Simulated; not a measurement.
# Li4BiPb: the cost of one run

Program: an electronic-structure code. Level of theory: DFT PBE, scalar-relativistic, plane waves, PAW. These are calculated values, not measurements.

## Step 1: The structure to begin with

It takes space group I4_1/amd (No. 141, tetragonal). Conventional cell: a = 8.209 Å, b = 8.209 Å, c = 7.433 Å, α = 90.00°, β = 90.00°, γ = 90.00°. Li (site symmetry m) has 1 Pb at 2.01 Å in its first shell of neighbours. Around Bi (site symmetry -4m2) lie 8 Li at 2.64 to 2.83 Å. Pb (site symmetry -4m2) has 4 Li at 2.01 Å in its first shell of neighbours.

As a file:

```
Li Bi Pb
1.0
    -4.10431    4.10431    3.71674
     4.10431   -4.10431    3.71674
     4.10431    4.10431   -3.71674
Li Bi Pb
8 2 2
Cartesian
  4.1043 2.5915 -1.3298
  5.6172 0.0000 0.5285
  0.0000 1.5128 2.3869
  2.5915 0.0000 0.5285
  4.1043 1.5128 3.1882
  1.5128 0.0000 5.0466
  4.1043 -1.5128 3.1882
  2.5915 4.1043 1.3298
  0.0000 4.1043 1.8584
  0.0000 0.0000 0.0000
  4.1043 0.0000 1.8584
  0.0000 0.0000 3.7167
```

This is candidate A: zircon type (I4_1/amd, No. 141).

(A quick probe on a coarse mesh, which set the mesh and smearing, is not shown.)

## Step 3: Rough relaxation on the coarse mesh (candidate A)

input.yaml

```yaml
crystal:
  lattice:
    - [-4.1043098545, 4.1043098545, 3.7167406113]
    - [4.1043098545, -4.1043098545, 3.7167406113]
    - [4.1043098545, 4.1043098545, -3.7167406113]
  atoms:
    - { symbol: Li, position: [0.1368, 0.3211, 0.8157] }
    - { symbol: Li, position: [0.0711, 0.7554, 0.6843] }
    - { symbol: Li, position: [0.5054, 0.3211, 0.1843] }
    - { symbol: Li, position: [0.0711, 0.3868, 0.3157] }
    - { symbol: Li, position: [0.6132, 0.9289, 0.6843] }
    - { symbol: Li, position: [0.6789, 0.8632, 0.1843] }
    - { symbol: Li, position: [0.2446, 0.9289, 0.3157] }
    - { symbol: Li, position: [0.6789, 0.4946, 0.8157] }
    - { symbol: Bi, position: [0.75, 0.25, 0.5] }
    - { symbol: Bi, position: [0.0, 0.0, 0.0] }
    - { symbol: Pb, position: [0.25, 0.75, 0.5] }
    - { symbol: Pb, position: [0.5, 0.5, 0.0] }
basis:
  ecutwfc: 420
kpoints:
  mp_grid: { grid: [4, 4, 4] }
hamiltonian:
  xc: pbe
scf:
  occupations: { method: gaussian, width: 0.1 }
  lower_state_search: "off"
output:
  forces: true
  stress: true
  eigenvalues: true
relax:
  adjacent_minimum: "off"
  f_tol: 0.04
  max_steps: 70
  cell: { stress_tol: 0.4 }
```

On the command line:

```bash
$ dft run input.yaml --threads 1 --pin off --max-ram 2560MiB --backend cpu --events-out ev --progress --plain --runs-dir out
```

What time and memory should one allow on 1 thread of Arm Neoverse V1, shared host?

About 4.7 min, with a peak of 0.65 GiB.
